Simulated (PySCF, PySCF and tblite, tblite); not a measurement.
# C7H11N: a path driven as pyramidal inversion, and NMR exchange

Aim: the barrier and rate of pyramidal inversion in C7H11N (`C=C[C@H]1C=CCCN1`), and what it does to NMR lines.

Programs: PySCF 2.14.0 with density-fitted response routines of our own, and tblite 0.8.0. All values are computed, except where a source is named. Atoms count from 0 throughout.

## 1. The molecule as given

19 atoms, charge 0, multiplicity 1; geometry from: force field or distance geometry start.

Bonds of the start (Å): C0–C1 1.35, C0–H8 1.08, C0–H9 1.08, C1–C2 1.49, C1–H10 1.10, C2–C3 1.51, C2–H11 1.10, C2–N7 1.48, C3–C4 1.35, C3–H12 1.09, C4–C5 1.50, C4–H13 1.08, C5–C6 1.54, C5–H14 1.10, C5–H15 1.08, C6–H16 1.09, C6–H17 1.09, C6–N7 1.48, N7–H18 1.02.

## 2. GFN2-xTB relaxation, start minimum

The job: settings as JSON, then the geometry in Å.

```
{"job": {"xc": "GFN2-xTB", "basis": "xTB", "kind": "relax"}, "charge": 0, "multiplicity": 1}
C      3.193700     0.070800     0.363100
C      1.931900     0.033000     0.842000
C      0.695700     0.026500     0.014500
C     -0.078800    -1.251700     0.192100
C     -1.412700    -1.312700     0.359500
C     -2.249300    -0.063400     0.294400
C     -1.445600     1.143500    -0.235900
N     -0.101100     1.222900     0.368800
H      3.382300     0.123500    -0.701900
H      4.037700     0.069100     1.034700
H      1.801700    -0.020900     1.928800
H      0.960000     0.096800    -1.047300
H      0.489500    -2.182000     0.201900
H     -1.910500    -2.262800     0.493600
H     -2.622700     0.158500     1.307200
H     -3.115600    -0.228700    -0.337200
H     -1.360200     1.094100    -1.322100
H     -1.994100     2.057300    -0.006400
H     -0.212000     1.235200     1.383500
```

Command:

```sh
$ OMP_NUM_THREADS=1 python ens_run.py task.json out
```

This one command runs the whole study; its stages follow in the order run.

The log of the run:

```text
step      E/eV     max force
  0    -638.26012    1.967
  1    -638.30805    1.636
  2    -638.34282    0.294
  3    -638.35071    0.237
  4    -638.36140    0.220
  5    -638.36336    0.133
  6    -638.36561    0.103
  7    -638.36733    0.126
  8    -638.36868    0.080
  9    -638.36934    0.062
 10    -638.36998    0.069
 11    -638.37049    0.066
 12    -638.37089    0.037
 13    -638.37116    0.037
 14    -638.37140    0.033
 15    -638.37163    0.042
 16    -638.37182    0.036
 17    -638.37197    0.024
 18    -638.37209    0.026
 19    -638.37221    0.032
 20    -638.37234    0.035
 21    -638.37247    0.027
 22    -638.37259    0.027
 23    -638.37272    0.025
 24    -638.37284    0.026
 25    -638.37296    0.023
 26    -638.37305    0.023
 27    -638.37314    0.020
 28    -638.37321    0.020
 29    -638.37326    0.018
 30    -638.37331    0.015
 31    -638.37335    0.013
 32    -638.37339    0.018
 33    -638.37345    0.021
 34    -638.37350    0.018
 35    -638.37356    0.020
 36    -638.37361    0.021
 37    -638.37367    0.022
 38    -638.37375    0.026
 39    -638.37383    0.022
 40    -638.37391    0.023
 41    -638.37398    0.028
 42    -638.37407    0.026
 43    -638.37417    0.025
 44    -638.37425    0.022
 45    -638.37433    0.023
 46    -638.37440    0.026
 47    -638.37449    0.025
 48    -638.37460    0.027
 49    -638.37470    0.028
 50    -638.37480    0.026
 51    -638.37488    0.021
 52    -638.37497    0.021
 53    -638.37505    0.022
 54    -638.37514    0.024
 55    -638.37524    0.029
 56    -638.37534    0.026
 57    -638.37544    0.024
 58    -638.37552    0.022
 59    -638.37557    0.018
 60    -638.37561    0.018
 61    -638.37565    0.014
 62    -638.37568    0.012
 63    -638.37571    0.011
 64    -638.37573    0.011
 65    -638.37575    0.010
 66    -638.37577    0.011
 67    -638.37579    0.012
 68    -638.37581    0.013
 69    -638.37583    0.013
 70    -638.37584    0.012
 71    -638.37585    0.008
 72    -638.37586    0.004
 73    -638.37586    0.004
 74    -638.37586    0.004
 75    -638.37586    0.005
 76    -638.37587    0.002
```

Relaxing gained 0.116 eV and moved the atoms by 0.10 Å on average (rms).

## 3. Relaxed scan, inversion

The job: settings as JSON, then the geometry in Å.

```
{"job": {"xc": "GFN2-xTB", "basis": "xTB", "coordinate": [["t", [18, 6, 2, 7], 0.3333333333333333], ["t", [6, 2, 18, 7], 0.3333333333333333], ["t", [2, 18, 6, 7], 0.3333333333333333]], "kind": "drive"}, "charge": 0, "multiplicity": 1}
C      3.148692     0.005178     0.412780
C      1.908789     0.053754     0.859915
C      0.687248     0.081380    -0.011642
C     -0.054845    -1.229058     0.139537
C     -1.363992    -1.296536     0.314952
C     -2.236114    -0.077428     0.351531
C     -1.473961     1.121070    -0.227772
N     -0.133895     1.243397     0.310133
H      3.371443     0.005630    -0.641442
H      3.993567    -0.036475     1.079266
H      1.707398     0.051107     1.924074
H      0.998177     0.183805    -1.062544
H      0.556355    -2.118940     0.093578
H     -1.859001    -2.250862     0.436874
H     -2.528911     0.128432     1.387554
H     -3.152450    -0.256129    -0.215355
H     -1.381132     1.003795    -1.311479
H     -2.009479     2.052636    -0.027232
H     -0.187693     1.344492     1.320558
```

The log of the run:

```text
point  coordinate     E/eV
  0    -27.300     -638.33106
  1    -18.900     -638.23199
  2     -9.400     -638.15363
  3      0.100     -638.12647
  4      9.500     -638.16168
  5     18.500     -638.23374
  6     26.800     -638.30405
  7     34.100     -638.32204
```

The highest point is number 3, 4.7 kcal/mol above the first.

## 4. Nudged elastic band, leg 1

The job, as its differences from that of step 3:

```diff
@@ -1,2 +1,2 @@
-{"job": {"xc": "GFN2-xTB", "basis": "xTB", "coordinate": [["t", [18, 6, 2, 7], 0.3333333333333333], ["t", [6, 2, 18, 7], 0.3333333333333333], ["t", [2, 18, 6, 7], 0.3333333333333333]], "kind": "drive"}, "charge": 0, "multiplicity": 1}
+{"job": {"xc": "GFN2-xTB", "basis": "xTB", "kind": "neb"}, "charge": 0, "multiplicity": 1}
 C      3.148692     0.005178     0.412780
```

The log of the run:

```text
image   E - E0 / eV
  0       0.0000
  1       0.0037
  2       0.0176
  3       0.0729
  4       0.2507
  5       0.0605
  6       0.0466
```

The highest point is number 4, 5.8 kcal/mol above the first.

## 5. Saddle search, leg 1

The job: settings as JSON, then the geometry in Å.

```
{"job": {"xc": "GFN2-xTB", "basis": "xTB", "kind": "saddle"}, "charge": 0, "multiplicity": 1}
C      3.104729    -0.051761     0.312484
C      1.829591     0.031032     0.643727
C      0.700635     0.083614    -0.347922
C     -0.044365    -1.226627    -0.284961
C     -1.337022    -1.329456    -0.023933
C     -2.205225    -0.133756     0.215381
C     -1.548669     1.093742    -0.435386
N     -0.171548     1.186565    -0.067248
H      3.419826    -0.072439    -0.718297
H      3.886928    -0.106594     1.050480
H      1.524999     0.047594     1.681641
H      1.134985     0.162325    -1.368036
H      0.562067    -2.099814    -0.478171
H     -1.816614    -2.298942     0.006046
H     -2.322395     0.026506     1.291388
H     -3.199180    -0.296736    -0.206856
H     -1.642797     0.983712    -1.529410
H     -2.065295     2.008003    -0.139740
H      0.189351     1.993033     0.398811
```

The log of the run:

```text
step      E/eV     max force
  0    -638.12519   0.0612
  1    -638.12831   0.0492
  2    -638.12873   0.0223
  3    -638.12882   0.0091
  4    -638.12884   0.0017
lowest wavenumbers (cm-1): -615.9 52.0 63.6 219.3 252.0 304.6
```

Point group C1; 1 imaginary mode, 616i cm⁻¹, carried by H18, N7. Steps downhill from it reached both ends.

## 6. Shieldings, start: PBE0/pcSseg-1

The job: settings as JSON, then the geometry in Å.

```
{"job": {"kind": "nmr", "xc": "PBE0", "basis": "pcSseg-1", "pop": false}, "charge": 0, "multiplicity": 1}
C      3.148692     0.005178     0.412780
C      1.908789     0.053754     0.859915
C      0.687248     0.081380    -0.011642
C     -0.054845    -1.229058     0.139537
C     -1.363992    -1.296536     0.314952
C     -2.236114    -0.077428     0.351531
C     -1.473961     1.121070    -0.227772
N     -0.133895     1.243397     0.310133
H      3.371443     0.005630    -0.641442
H      3.993567    -0.036475     1.079266
H      1.707398     0.051107     1.924074
H      0.998177     0.183805    -1.062544
H      0.556355    -2.118940     0.093578
H     -1.859001    -2.250862     0.436874
H     -2.528911     0.128432     1.387554
H     -3.152450    -0.256129    -0.215355
H     -1.381132     1.003795    -1.311479
H     -2.009479     2.052636    -0.027232
H     -0.187693     1.344492     1.320558
```

The log of the run:

```text
coarse grid: 15488 points
cycle   1  E = -327.5285488265  dE =  1.106e+00  |g| = 4.310e-01  |ddm| = 3.910e+00
cycle   2  E = -327.5332811615  dE = -4.732e-03  |g| = 4.292e-01  |ddm| = 8.715e-01
cycle   3  E = -327.5786362888  dE = -4.536e-02  |g| = 5.540e-02  |ddm| = 4.479e-01
cycle   4  E = -327.5791232342  dE = -4.869e-04  |g| = 2.413e-02  |ddm| = 7.058e-02
cycle   5  E = -327.5792427584  dE = -1.195e-04  |g| = 7.043e-03  |ddm| = 2.804e-02
cycle   6  E = -327.5792527056  dE = -9.947e-06  |g| = 2.332e-03  |ddm| = 8.283e-03
final grid: 148544 points
cycle   7  E = -327.6270758593  dE = -4.311e-05  |g| = 9.727e-03  |ddm| = 4.244e-02
cycle   8  E = -327.6270572195  dE =  1.864e-05  |g| = 1.300e-02  |ddm| = 2.224e-02
cycle   9  E = -327.6270995696  dE = -4.235e-05  |g| = 2.322e-03  |ddm| = 1.361e-02
cycle  10  E = -327.6271009245  dE = -1.355e-06  |g| = 3.096e-04  |ddm| = 1.997e-03
cycle  11  E = -327.6271009449  dE = -2.036e-08  |g| = 1.028e-04  |ddm| = 3.881e-04
cycle  12  E = -327.6271009472  dE = -2.305e-09  |g| = 3.160e-05  |ddm| = 1.169e-04
cycle  13  E = -327.6271009474  dE = -2.128e-10  |g| = 8.692e-06  |ddm| = 3.220e-05
converged SCF energy = -327.6271009474

GIAO shielding tensors (ppm)
atom      isotropic    diamagn.    paramagn.     s11        s22        s33       span
  0 C       64.230     252.548    -188.318    -47.978     81.073    159.597    207.575
  1 C       36.987     256.295    -219.308    -87.995     53.466    145.490    233.484
  2 C      122.579     241.660    -119.082    111.216    126.864    129.655     18.439
  3 C       46.183     257.239    -211.057    -68.439     57.966    149.021    217.460
  4 C       52.252     254.252    -202.000    -59.054     53.932    161.878    220.931
  5 C      157.463     250.091     -92.628    140.978    158.420    172.993     32.015
  6 C      140.501     244.105    -103.603    124.631    136.854    160.019     35.388
  7 N      209.685     320.489    -110.804    165.460    201.628    261.966     96.506
  8 H       26.140      31.167      -5.027     22.519     25.405     30.496      7.977
  9 H       26.353      27.792      -1.439     23.379     25.352     30.327      6.948
 10 H       25.927      31.608      -5.682     22.964     25.026     29.789      6.825
 11 H       27.793      32.087      -4.294     25.087     26.177     32.114      7.027
 12 H       25.966      32.731      -6.765     24.010     25.576     28.312      4.302
 13 H       25.509      30.954      -5.445     23.394     25.830     27.304      3.910
 14 H       29.746      30.119      -0.373     26.842     27.190     35.206      8.364
 15 H       29.938      29.382       0.557     26.059     27.406     36.350     10.291
 16 H       28.828      30.349      -1.521     24.107     27.935     34.441     10.334
 17 H       28.455      29.002      -0.548     23.168     27.564     34.634     11.466
 18 H       31.746      34.704      -2.959     24.131     31.447     39.660     15.529
```

Wall time 42 s (1 thread of Arm Neoverse N1, shared host); peak memory 0.9 GiB.

Key values: HOMO -6.31 eV, LUMO 0.02 eV; dipole 1.14 D.

## 7. Shieldings, saddle of leg 1: PBE0/pcSseg-1

The job: settings as JSON, then the geometry in Å.

```
{"job": {"kind": "nmr", "xc": "PBE0", "basis": "pcSseg-1", "pop": false}, "charge": 0, "multiplicity": 1}
C      3.080903    -0.067355     0.373074
C      1.791942     0.030017     0.638146
C      0.705315     0.088333    -0.401098
C     -0.038811    -1.221331    -0.357659
C     -1.318385    -1.329282    -0.038122
C     -2.168968    -0.135513     0.265706
C     -1.562722     1.088946    -0.436246
N     -0.170450     1.191934    -0.133794
H      3.449401    -0.104008    -0.639374
H      3.822536    -0.119210     1.152289
H      1.434219     0.066078     1.658531
H      1.176341     0.174987    -1.403311
H      0.558509    -2.089930    -0.595057
H     -1.797322    -2.298428    -0.005803
H     -2.191426     0.035555     1.346056
H     -3.194950    -0.302112    -0.068536
H     -1.715688     0.971976    -1.523154
H     -2.066222     2.003877    -0.119965
H      0.205780     2.015465     0.288317
```

The log of the run:

```text
coarse grid: 15488 points
cycle   1  E = -327.5240023687  dE =  1.149e+00  |g| = 4.346e-01  |ddm| = 3.935e+00
cycle   2  E = -327.5207701015  dE =  3.232e-03  |g| = 4.716e-01  |ddm| = 9.047e-01
cycle   3  E = -327.5746860639  dE = -5.392e-02  |g| = 5.523e-02  |ddm| = 5.091e-01
cycle   4  E = -327.5751456809  dE = -4.596e-04  |g| = 2.861e-02  |ddm| = 8.383e-02
cycle   5  E = -327.5753289042  dE = -1.832e-04  |g| = 6.248e-03  |ddm| = 3.232e-02
cycle   6  E = -327.5753366413  dE = -7.737e-06  |g| = 2.441e-03  |ddm| = 6.594e-03
final grid: 148544 points
cycle   7  E = -327.6231236795  dE = -4.567e-05  |g| = 9.151e-03  |ddm| = 3.883e-02
cycle   8  E = -327.6231151256  dE =  8.554e-06  |g| = 1.108e-02  |ddm| = 1.942e-02
cycle   9  E = -327.6231449605  dE = -2.983e-05  |g| = 1.094e-03  |ddm| = 1.081e-02
cycle  10  E = -327.6231452286  dE = -2.681e-07  |g| = 3.165e-04  |ddm| = 1.119e-03
cycle  11  E = -327.6231452508  dE = -2.217e-08  |g| = 9.650e-05  |ddm| = 3.266e-04
cycle  12  E = -327.6231452527  dE = -1.975e-09  |g| = 3.768e-05  |ddm| = 1.192e-04
cycle  13  E = -327.6231452531  dE = -3.263e-10  |g| = 8.958e-06  |ddm| = 4.356e-05
converged SCF energy = -327.6231452531

GIAO shielding tensors (ppm)
atom      isotropic    diamagn.    paramagn.     s11        s22        s33       span
  0 C       66.309     253.320    -187.011    -46.837     83.333    162.432    209.269
  1 C       34.738     254.755    -220.017    -90.357     55.762    138.809    229.166
  2 C      125.138     240.506    -115.367    108.888    125.518    141.009     32.121
  3 C       48.244     256.397    -208.152    -65.915     63.358    147.291    213.206
  4 C       52.532     254.037    -201.505    -56.326     50.724    163.198    219.524
  5 C      154.470     247.972     -93.501    139.435    155.495    168.482     29.047
  6 C      143.999     241.625     -97.626    125.580    147.460    158.956     33.376
  7 N      232.867     325.415     -92.548    173.975    256.151    268.476     94.501
  8 H       26.243      31.061      -4.818     22.569     25.440     30.719      8.150
  9 H       26.466      28.506      -2.039     23.318     25.508     30.574      7.256
 10 H       25.867      32.298      -6.432     22.768     24.990     29.842      7.074
 11 H       27.209      31.092      -3.883     23.127     25.915     32.584      9.457
 12 H       26.064      32.293      -6.229     24.353     25.852     27.986      3.633
 13 H       25.479      30.709      -5.230     23.347     25.880     27.211      3.863
 14 H       29.496      29.922      -0.426     26.434     27.106     34.948      8.514
 15 H       29.913      29.035       0.877     25.468     27.613     36.657     11.189
 16 H       28.493      28.932      -0.440     22.596     27.368     35.515     12.919
 17 H       28.703      28.666       0.037     24.180     27.534     34.395     10.214
 18 H       30.714      35.087      -4.373     21.937     29.386     40.818     18.881
```

Run time: 54 s. Hardware: 1 thread of Arm Neoverse N1, shared host; peak memory 0.9 GiB.

In short: HOMO -5.81 eV, LUMO 0.02 eV; dipole 0.66 D.

Orbitals, density, ELF and potential are computed afterwards from the orbital file.

Frontier orbitals at PBE0/pcSseg-1, with the share of their density that lies nearest to each atom:

```tsv
orbital	energy (eV)	lies on
HOMO	-5.81	N7 57 %; H11, H16, H18 about 7 % each
LUMO	0.02	C0, C1 about 19 % each; C4 14 %; C3 11 %
```

ELF in a plane through or near 8 of the atoms.

Values, 10 rows by 14 columns:
```
0.00 0.00 0.00 0.00 0.00 0.00 0.00 0.00 0.00 0.00 0.00 0.00 0.00 0.00
0.00 0.00 0.00 0.00 0.00 0.00 0.00 0.00 0.00 0.00 0.00 0.00 0.00 0.00
0.00 0.00 0.00 0.00 0.00 0.00 0.60 0.44 0.02 0.95 0.23 0.00 0.00 0.00
0.00 0.00 0.00 0.19 0.58 0.04 0.81 0.88 0.26 1.00 0.70 0.00 0.00 0.00
0.00 0.00 0.18 0.57 0.88 0.63 0.44 0.76 0.56 0.79 0.13 0.07 0.00 0.00
0.00 0.01 0.40 0.66 0.83 0.53 0.60 0.22 0.34 0.28 1.00 0.98 0.00 0.00
0.00 0.00 0.03 0.29 0.68 0.13 0.48 0.80 0.78 0.51 0.61 0.53 0.00 0.00
0.00 0.00 0.00 0.01 0.02 0.02 0.80 0.14 0.92 0.99 0.02 0.00 0.00 0.00
0.00 0.00 0.00 0.00 0.00 0.00 0.05 0.00 0.54 0.89 0.00 0.00 0.00 0.00
0.00 0.00 0.00 0.00 0.00 0.00 0.00 0.00 0.00 0.00 0.00 0.00 0.00 0.00
```
The map spans 13.0 Å across and 9.9 Å up, centred on the molecule. Atoms in the plane (x, y in Å): C0 (-3.1, 0.0), C4 (1.3, -1.4), C5 (2.1, -0.2), N7 (0.2, 1.2), H13 (1.7, -2.4), H15 (3.2, -0.4), H17 (2.1, 1.9), H18 (-0.2, 2.0).

On the surface of density 0.002 e/bohr³ the electrostatic potential runs from -0.76 V near N7 to 1.22 V near H18.

## 8. Shieldings, end: PBE0/pcSseg-1

The job: settings as JSON, then the geometry in Å.

```
{"job": {"kind": "nmr", "xc": "PBE0", "basis": "pcSseg-1", "pop": false}, "charge": 0, "multiplicity": 1}
C      3.114713    -0.069264     0.508147
C      1.870662     0.025604     0.936207
C      0.664324     0.090929     0.042005
C     -0.051280    -1.234406     0.079091
C     -1.357792    -1.344852     0.245118
C     -2.246171    -0.150940     0.399961
C     -1.525297     1.099248    -0.101508
N     -0.216050     1.148124     0.515007
H      3.353673    -0.094677    -0.543306
H      3.948837    -0.131301     1.186306
H      1.638330     0.051890     1.991093
H      0.999312     0.257633    -1.004092
H      0.581769    -2.101113    -0.045165
H     -1.832325    -2.315841     0.277487
H     -2.496458    -0.026122     1.457121
H     -3.178445    -0.296773    -0.150099
H     -1.468960     1.065131    -1.205155
H     -2.078366     1.996964     0.184506
H      0.223644     2.050896     0.369333
```

The log of the run:

```text
coarse grid: 15488 points
cycle   1  E = -327.5311689709  dE =  1.115e+00  |g| = 4.348e-01  |ddm| = 3.926e+00
cycle   2  E = -327.5286124246  dE =  2.557e-03  |g| = 4.662e-01  |ddm| = 8.874e-01
cycle   3  E = -327.5819143183  dE = -5.330e-02  |g| = 6.012e-02  |ddm| = 4.928e-01
cycle   4  E = -327.5824663961  dE = -5.521e-04  |g| = 2.987e-02  |ddm| = 7.985e-02
cycle   5  E = -327.5826635667  dE = -1.972e-04  |g| = 6.796e-03  |ddm| = 3.194e-02
cycle   6  E = -327.5826725460  dE = -8.979e-06  |g| = 2.884e-03  |ddm| = 7.304e-03
final grid: 148544 points
cycle   7  E = -327.6301768595  dE = -4.256e-05  |g| = 9.511e-03  |ddm| = 4.261e-02
cycle   8  E = -327.6301659173  dE =  1.094e-05  |g| = 1.183e-02  |ddm| = 1.907e-02
cycle   9  E = -327.6301995075  dE = -3.359e-05  |g| = 1.138e-03  |ddm| = 1.056e-02
cycle  10  E = -327.6301998051  dE = -2.976e-07  |g| = 3.212e-04  |ddm| = 1.140e-03
cycle  11  E = -327.6301998277  dE = -2.261e-08  |g| = 1.112e-04  |ddm| = 3.677e-04
cycle  12  E = -327.6301998304  dE = -2.683e-09  |g| = 3.823e-05  |ddm| = 1.268e-04
cycle  13  E = -327.6301998308  dE = -3.232e-10  |g| = 1.051e-05  |ddm| = 3.737e-05
converged SCF energy = -327.6301998308

GIAO shielding tensors (ppm)
atom      isotropic    diamagn.    paramagn.     s11        s22        s33       span
  0 C       66.828     253.715    -186.887    -45.599     83.797    162.287    207.886
  1 C       33.080     253.535    -220.454    -91.777     48.528    142.491    234.268
  2 C      121.656     242.859    -121.203    101.217    126.337    137.415     36.198
  3 C       48.845     255.403    -206.558    -62.616     65.293    143.859    206.475
  4 C       52.697     253.679    -200.982    -57.556     53.191    162.456    220.012
  5 C      156.607     247.350     -90.742    145.539    157.573    166.710     21.171
  6 C      140.432     245.182    -104.749    121.741    139.146    160.411     38.670
  7 N      203.125     319.737    -116.612    186.115    202.514    220.746     34.632
  8 H       26.275      31.696      -5.421     22.698     25.491     30.635      7.937
  9 H       26.459      27.955      -1.496     23.501     25.448     30.430      6.929
 10 H       25.521      31.272      -5.751     22.688     24.587     29.289      6.601
 11 H       27.662      32.421      -4.759     24.906     26.006     32.074      7.168
 12 H       26.088      32.262      -6.174     24.283     25.611     28.370      4.088
 13 H       25.618      30.538      -4.920     23.574     25.957     27.322      3.748
 14 H       29.238      28.917       0.321     26.120     26.568     35.027      8.906
 15 H       29.907      28.854       1.054     25.640     27.585     36.497     10.857
 16 H       28.702      30.458      -1.755     23.832     27.547     34.729     10.898
 17 H       28.579      29.064      -0.484     24.152     27.171     34.415     10.263
 18 H       30.579      33.650      -3.071     22.200     30.218     39.319     17.119
```

Wall time 42 s (1 thread of Arm Neoverse N1, shared host); peak memory 0.92 GiB.

Key values: HOMO -6.51 eV, LUMO 0.07 eV; dipole 1.01 D.

(Part 1 of 2 ends here.)
